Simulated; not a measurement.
# B: candidate structures, part 2 of 4

2 trial structures of B are relaxed, then compared.

DFT PBEsol, scalar-relativistic, plane waves, PAW.

### 4 The relaxation (candidate A)

input.yaml

```yaml
crystal:
  lattice:
    - [-0.9879321521, 0.9879321521, 1.4970414829]
    - [0.9879321521, -0.9879321521, 1.4970414829]
    - [0.9879321521, 0.9879321521, -1.4970414829]
  atoms:
    - { symbol: B, position: [0.0, 0.0, 0.0] }
basis:
  ecutwfc: 420
kpoints:
  mp_grid: { grid: [38, 38, 38] }
hamiltonian:
  xc: pbesol
scf:
  occupations: { method: gaussian, width: 0.1 }
output:
  forces: true
  stress: true
  eigenvalues: true
relax:
  adjacent_minimum: "off"
  f_tol: 0.01
  max_steps: 80
  cell: { stress_tol: 0.05 }
```

Log:

```text
Warning: RAYON_NUM_THREADS=1 ignored (pool sized by the plan → 1); use --threads N
[... 6 set-up lines as earlier in the session ...]
Crystal: 1 atoms, lattice volume = 5.845 Å³
Basis set: ecut = 420 eV, 113 PW (Γ), exchange–correlation on 30×30×30 points (8 copies of the dense FFT grid, shifted against one another)
Bands: 6, of which v1, the nominal top of the filled ones, is band 2 counted from 1 (1 counted from 0)
[... 1 set-up line as earlier in the session ...]
Space group: I4/mmm (ITA 139), of the structure as read, at distance tolerance 1.8e-5 Å
k-points: 3910 of 54872
[... 7 set-up lines as earlier in the session ...]
SCF iter   1: F=—  HF=-151.372543 eV  |F-HF|=—  |Δ(HF+E_count)|=         —  Δρ=3.08e-3  dr2=1.87e-4  ethr=1.77e-3  ⟨swp⟩=4.5  Hψ=174481  notcnv=0
preconditioner: auto → none  [metal: Δε(μ)=0.000 eV  Ē_g=24.455 eV  σ=0.100 eV  W_gap=0.00  n_scr=0 (ndim 8)  ℏωp=26.6 eV  f_vac=0.000  D(μ)=0.18/eV (n_scr^D=0)]
SCF iter   2: F=—  HF=-151.372507 eV  |F-HF|=—  |Δ(HF+E_count)|=   3.62e-5  Δρ=1.44e-3  dr2=3.83e-5  ethr=6.23e-6  ⟨swp⟩=1.0  Hψ=54834  notcnv=0
SCF iter   3: F=—  HF=-151.372511 eV  |F-HF|=—  |Δ(HF+E_count)|=   4.00e-6  Δρ=1.08e-4  dr2=2.80e-7  ethr=1.28e-6  ⟨swp⟩=1.0  Hψ=21584  notcnv=0
iter 4 did not close the SCF: its close was put off for the readings that it lacked (scf_convergence_deferred on its scf_iter line)
SCF iter   4: F=-151.372511 eV  HF=-151.372511 eV  |F-HF|=5.51e-9  |Δ(HF+E_count)|=   2.01e-8  Δρ=2.56e-5  dr2=2.02e-8  ethr=9.32e-9  ⟨swp⟩=1.0  Hψ=21585  notcnv=0
iter 5 did not close the SCF: its close was put off for the readings that it lacked (scf_convergence_deferred on its scf_iter line)
SCF iter   5: F=-151.372511 eV  HF=-151.372511 eV  |F-HF|=4.55e-12  |Δ(HF+E_count)|=   5.05e-9  Δρ=5.84e-7  dr2=1.03e-11  ethr=6.73e-10  ⟨swp⟩=1.0  Hψ=21584  notcnv=0
SCF iter   6: F=-151.372511 eV  HF=-151.372511 eV  |F-HF|=1.71e-13  |Δ(HF+E_count)|=  1.54e-11  Δρ=1.72e-7  dr2=8.99e-13  ethr=1.00e-12  ⟨swp⟩=1.8  Hψ=77174  notcnv=0
SCF 1 converged in 6 iterations: F = -151.372511 eV  dr2 = 8.99e-13
relax step   1: F+E_penalty+E_count = -151.37251107 eV  Δ(F+E_penalty+E_count) = +0.000e0 eV  max|allowed force component| = 0.000e0 eV/Å  Δτ_max = 0.0000 Å  P = +0.219 GPa  Ω = 5.845 Å³  (6 SCF iters, dr2 threshold 1.00e-7 eV, accepted)
Crystal: 1 atoms, lattice volume = 5.843 Å³
[... 2 set-up lines as earlier in the session ...]
iter 1 solved again at ethr=4.51e-6 eV; its pass at ethr=3.10e-3 eV (dr2=1.35e-4 eV) is discarded
SCF iter   1: F=—  HF=-151.378745 eV  |F-HF|=—  |Δ(HF+E_count)|=         —  Δρ=2.33e-3  dr2=1.45e-4  ethr=4.51e-6  ⟨swp⟩=2.1  Hψ=218558  notcnv=0
preconditioner: auto → none  [metal: Δε(μ)=0.002 eV  Ē_g=24.460 eV  σ=0.100 eV  W_gap=0.01  n_scr=0 (ndim 8)  ℏωp=26.6 eV  f_vac=0.000  D(μ)=0.17/eV (n_scr^D=0)]
SCF iter   2: F=—  HF=-151.378721 eV  |F-HF|=—  |Δ(HF+E_count)|=   2.38e-5  Δρ=1.09e-3  dr2=3.17e-5  ethr=4.51e-6  ⟨swp⟩=1.0  Hψ=23460  notcnv=0
SCF iter   3: F=—  HF=-151.378715 eV  |F-HF|=—  |Δ(HF+E_count)|=   6.10e-6  Δρ=1.06e-5  dr2=1.38e-9  ethr=3.33e-9  ⟨swp⟩=3.0  Hψ=71250  notcnv=0
SCF iter   4: F=-151.378715 eV  HF=-151.378715 eV  |F-HF|=3.19e-11  |Δ(HF+E_count)|=   1.20e-9  Δρ=1.68e-6  dr2=3.22e-11  ethr=4.59e-11  ⟨swp⟩=1.0  Hψ=58841  notcnv=0
SCF 2 converged in 4 iterations: F = -151.378715 eV  dr2 = 3.22e-11
relax step   2: F+E_penalty+E_count = -151.37871522 eV  Δ(F+E_penalty+E_count) = -6.204e-3 eV  max|allowed force component| = 0.000e0 eV/Å  Δτ_max = 0.0000 Å  P = -0.401 GPa  Ω = 5.843 Å³  energy of the carried Pulay correction = +1.413e-5 eV  (4 SCF iters, dr2 threshold 1.00e-7 eV, accepted)
Crystal: 1 atoms, lattice volume = 5.804 Å³
iter 1 solved again at ethr=6.77e-6 eV; its pass at ethr=3.10e-3 eV (dr2=2.03e-4 eV) is discarded
SCF iter   1: F=—  HF=-151.381693 eV  |F-HF|=—  |Δ(HF+E_count)|=         —  Δρ=2.89e-3  dr2=2.17e-4  ethr=6.77e-6  ⟨swp⟩=1.9  Hψ=217689  notcnv=0
preconditioner: auto → none  [metal: Δε(μ)=0.008 eV  Ē_g=24.578 eV  σ=0.100 eV  W_gap=0.04  n_scr=0 (ndim 8)  ℏωp=26.7 eV  f_vac=0.000  D(μ)=0.19/eV (n_scr^D=0)]
SCF iter   2: F=—  HF=-151.381659 eV  |F-HF|=—  |Δ(HF+E_count)|=   3.39e-5  Δρ=1.36e-3  dr2=4.80e-5  ethr=6.77e-6  ⟨swp⟩=1.0  Hψ=23460  notcnv=0
SCF iter   3: F=—  HF=-151.381650 eV  |F-HF|=—  |Δ(HF+E_count)|=   9.04e-6  Δρ=1.24e-5  dr2=2.15e-9  ethr=3.33e-9  ⟨swp⟩=3.0  Hψ=72004  notcnv=0
SCF iter   4: F=-151.381650 eV  HF=-151.381650 eV  |F-HF|=4.00e-11  |Δ(HF+E_count)|=   1.23e-9  Δρ=2.03e-6  dr2=5.14e-11  ethr=7.17e-11  ⟨swp⟩=1.4  Hψ=60357  notcnv=0
the search or the solves at the SCF's close seem to have found levels that the self-consistency loop had missed (the run counts 1). By its estimate they hold under 1e-12 electrons; where the run keeps them, the occupations were computed again with them
SCF 3 converged in 4 iterations: F = -151.381650 eV  dr2 = 5.14e-11
relax step   3: F+E_penalty+E_count = -151.38165045 eV  Δ(F+E_penalty+E_count) = -2.935e-3 eV  max|allowed force component| = 0.000e0 eV/Å  Δτ_max = 0.0000 Å  P = +1.001 GPa  Ω = 5.804 Å³  energy of the carried Pulay correction = +8.698e-5 eV  (4 SCF iters, dr2 threshold 1.00e-7 eV, accepted)
Crystal: 1 atoms, lattice volume = 5.826 Å³
iter 1 solved again at ethr=4.09e-7 eV; its pass at ethr=3.10e-3 eV (dr2=1.23e-5 eV) is discarded
SCF iter   1: F=—  HF=-151.381844 eV  |F-HF|=—  |Δ(HF+E_count)|=         —  Δρ=7.04e-4  dr2=1.29e-5  ethr=4.09e-7  ⟨swp⟩=2.2  Hψ=206281  notcnv=0
preconditioner: auto → none  [metal: Δε(μ)=0.002 eV  Ē_g=24.515 eV  σ=0.100 eV  W_gap=0.01  n_scr=0 (ndim 8)  ℏωp=26.6 eV  f_vac=0.000  D(μ)=0.20/eV (n_scr^D=0)]
SCF iter   2: F=—  HF=-151.381842 eV  |F-HF|=—  |Δ(HF+E_count)|=   1.69e-6  Δρ=3.31e-4  dr2=2.83e-6  ethr=4.09e-7  ⟨swp⟩=1.0  Hψ=23460  notcnv=0
SCF iter   3: F=-151.381841 eV  HF=-151.381841 eV  |F-HF|=4.10e-11  |Δ(HF+E_count)|=   5.85e-7  Δρ=3.16e-6  dr2=1.38e-10  ethr=3.33e-9  ⟨swp⟩=3.0  Hψ=69588  notcnv=0
SCF 4 converged in 3 iterations: F = -151.381841 eV  dr2 = 1.38e-10
relax step   4: F+E_penalty+E_count = -151.38184149 eV  Δ(F+E_penalty+E_count) = -1.910e-4 eV  max|allowed force component| = 0.000e0 eV/Å  Δτ_max = 0.0000 Å  P = -0.129 GPa  Ω = 5.826 Å³  energy of the carried Pulay correction = +5.788e-5 eV  (3 SCF iters, dr2 threshold 1.00e-7 eV, accepted)
Crystal: 1 atoms, lattice volume = 5.861 Å³
iter 1 solved again at ethr=7.32e-6 eV; its pass at ethr=3.10e-3 eV (dr2=2.20e-4 eV) is discarded
SCF iter   1: F=—  HF=-151.381776 eV  |F-HF|=—  |Δ(HF+E_count)|=         —  Δρ=3.00e-3  dr2=2.33e-4  ethr=7.32e-6  ⟨swp⟩=1.9  Hψ=217366  notcnv=0
preconditioner: auto → none  [metal: Δε(μ)=0.005 eV  Ē_g=24.414 eV  σ=0.100 eV  W_gap=0.03  n_scr=0 (ndim 8)  ℏωp=26.6 eV  f_vac=0.000  D(μ)=0.22/eV (n_scr^D=0)]
SCF iter   2: F=—  HF=-151.381741 eV  |F-HF|=—  |Δ(HF+E_count)|=   3.51e-5  Δρ=1.42e-3  dr2=5.20e-5  ethr=7.32e-6  ⟨swp⟩=1.0  Hψ=23460  notcnv=0
SCF iter   3: F=—  HF=-151.381732 eV  |F-HF|=—  |Δ(HF+E_count)|=   9.44e-6  Δρ=9.82e-6  dr2=1.29e-9  ethr=3.33e-9  ⟨swp⟩=3.0  Hψ=72205  notcnv=0
SCF iter   4: F=-151.381732 eV  HF=-151.381732 eV  |F-HF|=3.10e-11  |Δ(HF+E_count)|=  8.61e-10  Δρ=1.70e-6  dr2=3.46e-11  ethr=4.31e-11  ⟨swp⟩=1.3  Hψ=59694  notcnv=0
the search or the solves at the SCF's close seem to have found levels that the self-consistency loop had missed (the run counts 1). By its estimate they hold under 1e-12 electrons; where the run keeps them, the occupations were computed again with them
SCF 5 converged in 4 iterations: F = -151.381732 eV  dr2 = 3.46e-11
relax step   5: F+E_penalty+E_count = -151.38173167 eV  Δ(F+E_penalty+E_count) = +1.098e-4 eV  max|allowed force component| = 0.000e0 eV/Å  Δτ_max = 0.0000 Å  P = -1.732 GPa  Ω = 5.861 Å³  energy of the carried Pulay correction = +2.045e-5 eV  (4 SCF iters, dr2 threshold 1.00e-7 eV, rejected (line search))
Crystal: 1 atoms, lattice volume = 5.823 Å³
iter 1 solved again at ethr=2.81e-6 eV; its pass at ethr=3.10e-3 eV (dr2=8.44e-5 eV) is discarded
SCF iter   1: F=—  HF=-151.382039 eV  |F-HF|=—  |Δ(HF+E_count)|=         —  Δρ=1.85e-3  dr2=8.88e-5  ethr=2.81e-6  ⟨swp⟩=2.1  Hψ=216973  notcnv=0
preconditioner: auto → none  [metal: Δε(μ)=0.005 eV  Ē_g=24.521 eV  σ=0.100 eV  W_gap=0.03  n_scr=0 (ndim 8)  ℏωp=26.7 eV  f_vac=0.000  D(μ)=0.22/eV (n_scr^D=0)]
SCF iter   2: F=—  HF=-151.382026 eV  |F-HF|=—  |Δ(HF+E_count)|=   1.36e-5  Δρ=8.74e-4  dr2=1.96e-5  ethr=2.81e-6  ⟨swp⟩=1.0  Hψ=23460  notcnv=0
SCF iter   3: F=—  HF=-151.382022 eV  |F-HF|=—  |Δ(HF+E_count)|=   3.89e-6  Δρ=6.84e-6  dr2=6.88e-10  ethr=6.55e-7  ⟨swp⟩=1.0  Hψ=23460  notcnv=0
SCF iter   4: F=—  HF=-151.382022 eV  |F-HF|=—  |Δ(HF+E_count)|=   7.87e-8  Δρ=1.30e-6  dr2=3.25e-11  ethr=1.00e-12  ⟨swp⟩=5.0  Hψ=58987  notcnv=0
SCF iter   5: F=-151.382022 eV  HF=-151.382022 eV  |F-HF|=1.14e-13  |Δ(HF+E_count)|=  2.10e-12  Δρ=1.13e-7  dr2=3.44e-13  ethr=1.00e-12  ⟨swp⟩=4.0  Hψ=52795  notcnv=0
SCF 6 converged in 5 iterations: F = -151.382022 eV  dr2 = 3.44e-13
relax step   6: F+E_penalty+E_count = -151.38202194 eV  Δ(F+E_penalty+E_count) = -1.805e-4 eV  max|allowed force component| = 0.000e0 eV/Å  Δτ_max = 0.0000 Å  P = +0.100 GPa  Ω = 5.823 Å³  energy of the carried Pulay correction = +6.775e-5 eV  (5 SCF iters, accepted)
Crystal: 1 atoms, lattice volume = 5.825 Å³
iter 1 solved again at ethr=4.56e-8 eV; its pass at ethr=3.10e-3 eV (dr2=1.37e-6 eV) is discarded
SCF iter   1: F=—  HF=-151.382025 eV  |F-HF|=—  |Δ(HF+E_count)|=         —  Δρ=2.39e-4  dr2=1.46e-6  ethr=4.56e-8  ⟨swp⟩=2.4  Hψ=206900  notcnv=0
preconditioner: auto → none  [metal: Δε(μ)=0.000 eV  Ē_g=24.516 eV  σ=0.100 eV  W_gap=0.00  n_scr=0 (ndim 8)  ℏωp=26.6 eV  f_vac=0.000  D(μ)=0.21/eV (n_scr^D=0)]
SCF iter   2: F=—  HF=-151.382025 eV  |F-HF|=—  |Δ(HF+E_count)|=   2.13e-7  Δρ=1.13e-4  dr2=3.23e-7  ethr=4.56e-8  ⟨swp⟩=1.0  Hψ=23460  notcnv=0
SCF iter   3: F=-151.382025 eV  HF=-151.382025 eV  |F-HF|=6.65e-12  |Δ(HF+E_count)|=   6.17e-8  Δρ=8.94e-7  dr2=1.05e-11  ethr=3.33e-9  ⟨swp⟩=3.0  Hψ=46926  notcnv=0
SCF 7 converged in 3 iterations: F = -151.382025 eV  dr2 = 1.05e-11
relax step   7: F+E_penalty+E_count = -151.38202538 eV  Δ(F+E_penalty+E_count) = -3.436e-6 eV  max|allowed force component| = 0.000e0 eV/Å  Δτ_max = 0.0000 Å  P = -0.036 GPa  Ω = 5.825 Å³  energy of the carried Pulay correction = +6.319e-5 eV  (3 SCF iters, dr2 threshold 1.00e-7 eV, accepted)
[... 1 set-up line as earlier in the session ...]
iter 1 solved again at ethr=2.58e-8 eV; its pass at ethr=3.10e-3 eV (dr2=7.73e-7 eV) is discarded
SCF iter   1: F=—  HF=-151.382082 eV  |F-HF|=—  |Δ(HF+E_count)|=         —  Δρ=1.14e-4  dr2=6.97e-8  ethr=2.58e-8  ⟨swp⟩=2.0  Hψ=236139  notcnv=0
SCF iter   2: F=—  HF=-151.382082 eV  |F-HF|=—  |Δ(HF+E_count)|=   5.57e-7  Δρ=5.75e-5  dr2=1.78e-8  ethr=2.32e-9  ⟨swp⟩=1.0  Hψ=23460  notcnv=0
SCF iter   3: F=-151.382082 eV  HF=-151.382082 eV  |F-HF|=3.41e-13  |Δ(HF+E_count)|=   4.21e-8  Δρ=2.44e-7  dr2=9.32e-13  ethr=1.00e-12  ⟨swp⟩=4.0  Hψ=76288  notcnv=0
SCF 8 converged in 3 iterations: F = -151.382082 eV  dr2 = 9.32e-13
relax step   8: F+E_penalty+E_count = -151.38208225 eV  Δ(F+E_penalty+E_count) = -5.687e-5 eV  max|allowed force component| = 0.000e0 eV/Å  Δτ_max = 0.0000 Å  P = -0.044 GPa  Ω = 5.825 Å³  stress off target by 1.68e-1 GPa  SCF on the basis re-selected at this cell (its energy is not comparable with the rows above)  (3 SCF iters)
basis re-selected at this cell: Δ(F+E_penalty+E_count) = -5.687e-5 eV, ΔP = -0.007 GPa vs the last step (what re-selecting the basis moved, of the pressure what is left beyond the Pulay correction that the steps carried, after the strain that the cell walked since its last selection, with what the two solves' SCF thresholds leave and, on support functions, any second-order correction that the steps lacked; it is no measure of the basis error at this ecutwfc). This SCF's stress stands 1.68e-1 GPa from its target on what of the cell is left free (relax.cell.stress_tol is 5.00e-2 GPa) and its largest allowed force component is 0.00e0 eV/Å (relax.f_tol is 1.00e-2 eV/Å): not within both, so this SCF does not close the relaxation
Crystal: 1 atoms, lattice volume = 5.824 Å³
iter 1 solved again at ethr=2.06e-8 eV; its pass at ethr=3.10e-3 eV (dr2=6.18e-7 eV) is discarded
SCF iter   1: F=—  HF=-151.382085 eV  |F-HF|=—  |Δ(HF+E_count)|=         —  Δρ=1.61e-4  dr2=6.59e-7  ethr=2.06e-8  ⟨swp⟩=2.4  Hψ=206744  notcnv=0
preconditioner: auto → none  [metal: Δε(μ)=0.009 eV  Ē_g=24.518 eV  σ=0.100 eV  W_gap=0.05  n_scr=0 (ndim 8)  ℏωp=26.7 eV  f_vac=0.000  D(μ)=0.21/eV (n_scr^D=0)]
SCF iter   2: F=—  HF=-151.382086 eV  |F-HF|=—  |Δ(HF+E_count)|=   3.34e-7  Δρ=7.58e-5  dr2=1.46e-7  ethr=2.06e-8  ⟨swp⟩=1.0  Hψ=23460  notcnv=0
SCF iter   3: F=-151.382086 eV  HF=-151.382086 eV  |F-HF|=2.90e-12  |Δ(HF+E_count)|=   2.77e-8  Δρ=6.12e-7  dr2=5.24e-12  ethr=2.36e-9  ⟨swp⟩=3.0  Hψ=46923  notcnv=0
SCF 9 converged in 3 iterations: F = -151.382086 eV  dr2 = 5.24e-12
relax step   9: F+E_penalty+E_count = -151.38208577 eV  Δ(F+E_penalty+E_count) = -3.520e-6 eV  max|allowed force component| = 0.000e0 eV/Å  Δτ_max = 0.0000 Å  P = +0.022 GPa  Ω = 5.824 Å³  energy of the carried Pulay correction = +1.515e-6 eV  (3 SCF iters, dr2 threshold 7.09e-8 eV, accepted)
iter 1 solved again at ethr=9.43e-10 eV; its pass at ethr=3.10e-3 eV (dr2=2.83e-8 eV) is discarded
SCF iter   1: F=—  HF=-151.382085 eV  |F-HF|=—  |Δ(HF+E_count)|=         —  Δρ=3.43e-5  dr2=3.02e-8  ethr=9.43e-10  ⟨swp⟩=2.4  Hψ=206685  notcnv=0
preconditioner: auto → none  [metal: Δε(μ)=0.004 eV  Ē_g=24.517 eV  σ=0.100 eV  W_gap=0.02  n_scr=0 (ndim 8)  ℏωp=26.6 eV  f_vac=0.000  D(μ)=0.21/eV (n_scr^D=0)]
SCF iter   2: F=-151.382085 eV  HF=-151.382085 eV  |F-HF|=1.39e-9  |Δ(HF+E_count)|=   4.29e-7  Δρ=1.62e-5  dr2=6.70e-9  ethr=2.51e-10  ⟨swp⟩=2.0  Hψ=64489  notcnv=0
SCF 10 converged in 2 iterations: F = -151.382085 eV  dr2 = 6.70e-9
relax step  10: F+E_penalty+E_count = -151.38208546 eV  Δ(F+E_penalty+E_count) = +3.064e-7 eV  max|allowed force component| = 0.000e0 eV/Å  Δτ_max = 0.0000 Å  P = +0.001 GPa  Ω = 5.825 Å³  energy of the carried Pulay correction = +9.787e-7 eV  (2 SCF iters, dr2 threshold 7.54e-9 eV, accepted)
iter 1 solved again at ethr=2.40e-8 eV; its pass at ethr=3.10e-3 eV (dr2=7.21e-7 eV) is discarded
SCF iter   1: F=—  HF=-151.382085 eV  |F-HF|=—  |Δ(HF+E_count)|=         —  Δρ=1.61e-5  dr2=6.61e-9  ethr=2.40e-8  ⟨swp⟩=2.0  Hψ=236254  notcnv=0
SCF iter   2: F=—  HF=-151.382085 eV  |F-HF|=—  |Δ(HF+E_count)|=   4.32e-7  Δρ=7.57e-6  dr2=1.46e-9  ethr=2.20e-10  ⟨swp⟩=1.1  Hψ=23866  notcnv=0
SCF iter   3: F=-151.382085 eV  HF=-151.382085 eV  |F-HF|=0.00e0  |Δ(HF+E_count)|=  2.82e-10  Δρ=1.25e-7  dr2=4.16e-13  ethr=1.00e-12  ⟨swp⟩=3.6  Hψ=73780  notcnv=0
SCF 11 converged in 3 iterations: F = -151.382085 eV  dr2 = 4.16e-13
relax step  11: F+E_penalty+E_count = -151.38208541 eV  Δ(F+E_penalty+E_count) = +5.840e-8 eV  max|allowed force component| = 0.000e0 eV/Å  Δτ_max = 0.0000 Å  P = +0.001 GPa  Ω = 5.825 Å³  stress off target by 4.37e-3 GPa  SCF on the basis re-selected at this cell (its energy is not comparable with the rows above)  (3 SCF iters)
basis re-selected at this cell: Δ(F+E_penalty+E_count) = +5.840e-8 eV, ΔP = -0.000 GPa vs the last step (what re-selecting the basis moved, of the pressure what is left beyond the Pulay correction that the steps carried, after the strain that the cell walked since its last selection, with what the two solves' SCF thresholds leave and, on support functions, any second-order correction that the steps lacked; it is no measure of the basis error at this ecutwfc). This SCF's stress stands 4.37e-3 GPa from its target on what of the cell is left free (relax.cell.stress_tol is 5.00e-2 GPa) and its largest allowed force component is 0.00e0 eV/Å (relax.f_tol is 1.00e-2 eV/Å): within both
SCF converged after 3 iterations
Free energy (F): -151.382085 eV
Harris-Foulkes:  -151.382085 eV  (|F-HF|=0.00e0)
Internal energy: -151.381018 eV  (E = F + TS)
E sigma→0 (E₀):  -151.381552 eV
Entropy (-TS):   -0.001068 eV (-1.068 meV/atom)
Fermi energy:    14.638393 eV
--- Per-component energies (eV) ---
  E_band       = 19.326895
  E_kinetic    = 49.103665
  E_local      = -0.207280  (includes V_loc(G=0)·N_el)
  E_nonlocal   = 11.262647
  E_hartree    = 0.241325
  E_xc         = -32.530044
  E_vxc        = -38.839337  (∫ρ·V_xc dr)
  E_paw        = -75.246669  (= ΣΔE_a)
  E_vpaw       = -2.475450  (= ΣTr[D̂ρ^β])
  E_aug_tail   = -0.000002  (compensation charges beyond the density's cutoff)
  E_ewald      = -104.019371
  E_core_change = 0.014711  (= ΣΔE_core)
  E_smearing   = -0.001068  (= −TS)
  E_closure    = 0.000000  (closes the sum)
  Σ components = -151.382085   (vs F -151.382085, Δ=0.00e0)
--- Forces (eV/Å), atoms counted from 1 ---
  atom   1  B      0.00000000     0.00000000    -0.00000000
  max |Σ_I F_I| component: 3.08e-33 eV/Å
--- Stress (GPa, compression-positive) ---
       -0.000828       0.000000       0.000000
        0.000000      -0.000828       0.000000
       -0.000000      -0.000000       0.004370
  P = ⅓ Tr σ = 0.0009 GPa (0.009 kbar)
--- Band table (eV; the first three rows and the last of 3910) ---
  k-point 0: bands = ["-4.6964", "30.7693", "30.7718", "30.7718", "47.1294", "47.2744"]
  k-point 1: bands = ["-4.6556", "30.6321", "30.6345", "30.7558", "46.4952", "47.3250"]
  k-point 2: bands = ["-4.5330", "30.2347", "30.2502", "30.7063", "45.0283", "47.8886"]
  k-point 3909: bands = ["7.1618", "14.0840", "20.9576", "20.9576", "30.8933", "35.3696"]
--- Relaxed structure (9 steps of the walk, 8 accepted, 2 SCFs on fresh bases) ---
  F+E_penalty+E_count = -151.38208541 eV   max|allowed force component| = 0.000e0 eV/Å   (the final SCF, on the basis selected at the relaxed cell)
  cell:  # Å, volume = 5.8246 Å³
    - [-1.0062169482984094, 1.0062169482984094, 1.4382137651946418]
    - [1.0062169482984094, -1.0062169482984094, 1.4382137651946418]
    - [1.0062169482984094, 1.0062169482984094, -1.4382137651946418]
  atoms:
    - { symbol: B, position: [0.0, 0.0, 0.0] }
```

Run time: 1.7 min. Hardware: 1 thread of an x86-64 CPU, shared host; peak memory 0.75 GiB.

Relaxation path:

```
step  E - E(step 1) (eV/cell)  largest force component (eV/Å)  pressure (GPa)  volume (Å³)
   1                   0.0000                          0.0000            0.22         5.84
   2                  -0.0062                          0.0000           -0.40         5.84
   3                  -0.0091                          0.0000            1.00         5.80
   4                  -0.0093                          0.0000           -0.13         5.83
   5                  -0.0092                          0.0000           -1.73         5.86
   6                  -0.0095                          0.0000            0.10         5.82
   7                  -0.0095                          0.0000           -0.04         5.83
   8                  -0.0096                          0.0000           -0.04         5.83
   9                  -0.0096                          0.0000            0.02         5.82
  10                  -0.0096                          0.0000            0.00         5.82
  11                  -0.0096                          0.0000            0.00         5.82
```

Step 1 is the start. Steps 8, 11 each repeat the geometry before them on a plane-wave basis chosen anew, so the energy can jump there without any move.

Lengths and angles in the start's conventional setting:

|  | before | after | change |
| --- | --- | --- | --- |
| a (Å) | 1.976 | 2.012 | +1.9 % |
| b (Å) | 1.976 | 2.012 | +1.9 % |
| c (Å) | 2.994 | 2.876 | -3.9 % |
| volume (Å³/atom) | 5.84 | 5.82 | -0.3 % |
| shortest distance (Å) | 1.976 | 2.012 | +1.9 % |
| space group (0.01 Å) | I4/mmm | I4/mmm | same |

Forces and stress were held to the start's 16 operations: a distortion of lower symmetry was not tested.

### 5 Candidate B: alpha-mercury type (R-3m, No. 166)

Symmetry: R-3m, No. 166, trigonal system. The conventional cell has a = 2.290 Å, b = 2.290 Å, c = 4.436 Å, α = 90.00°, β = 90.00°, γ = 120.00°. Around B (site symmetry -3m) lie 6 B at 1.98 Å.

```cif
data_structure
_symmetry_space_group_name_H-M 'R-3m:H'
_symmetry_Int_Tables_number 166
_cell_length_a 2.2903
_cell_length_b 2.2903
_cell_length_c 4.4364
_cell_angle_alpha 90.000
_cell_angle_beta 90.000
_cell_angle_gamma 120.000
_cell_volume 20.15
loop_
_atom_site_label
_atom_site_type_symbol
_atom_site_symmetry_multiplicity
_atom_site_Wyckoff_symbol
_atom_site_fract_x
_atom_site_fract_y
_atom_site_fract_z
_atom_site_occupancy
B1 B 3 a 0.00000 0.00000 0.00000 1
```

### 6 Quick check of gap, pressure and forces (candidate B)

input.yaml

```yaml
crystal:
  lattice:
    - [1.1451651497, 0.6611614075, 1.4787851279]
    - [-1.1451651497, 0.6611614075, 1.4787851279]
    - [0.0, -1.3223228149, 1.4787851279]
  atoms:
    - { symbol: B, position: [0.0, 0.0, 0.0] }
basis:
  ecutwfc: 420
kpoints:
  mp_grid: { grid: [9, 9, 9] }
hamiltonian:
  xc: pbesol
scf:
  occupations: { method: gaussian, width: 0.1 }
  lower_state_search: "off"
output:
  forces: true
  stress: true
  eigenvalues: true
```

Log (excerpt; [...] marks lines left out):

```text
[...]
SCF converged after 6 iterations
Free energy (F): -151.478598 eV
[...]
E sigma→0 (E₀):  -151.477395 eV
Entropy (-TS):   -0.002407 eV (-2.407 meV/atom)
Fermi energy:    12.534321 eV
[...]
--- Forces (eV/Å), atoms counted from 1 ---
  atom   1  B      0.00000000     0.00000000     0.00000000
[...]
--- Stress (GPa, compression-positive) ---
       -5.053666       0.000000       0.000000
        0.000000      -5.053666      -0.000000
        0.000000      -0.000000     -63.436301
  P = ⅓ Tr σ = -24.5145 GPa (-245.145 kbar)
--- Band table (eV; the first three rows and the last of 85) ---
  k-point 0: bands = ["-5.2855", "24.6794", "24.6794", "28.1229", "38.1829", "38.1829"]
[...]
```

Run time: 0.34 s. Hardware: 1 thread of an x86-64 CPU, shared host; peak memory 0.4 GiB.

The probe gives pressure -24.5 GPa, largest force 0.00 eV/Å, gap on this mesh none (metal). Stress or forces are large, so a loose relaxation on a coarse mesh comes first.

[end of part 2 of 4]
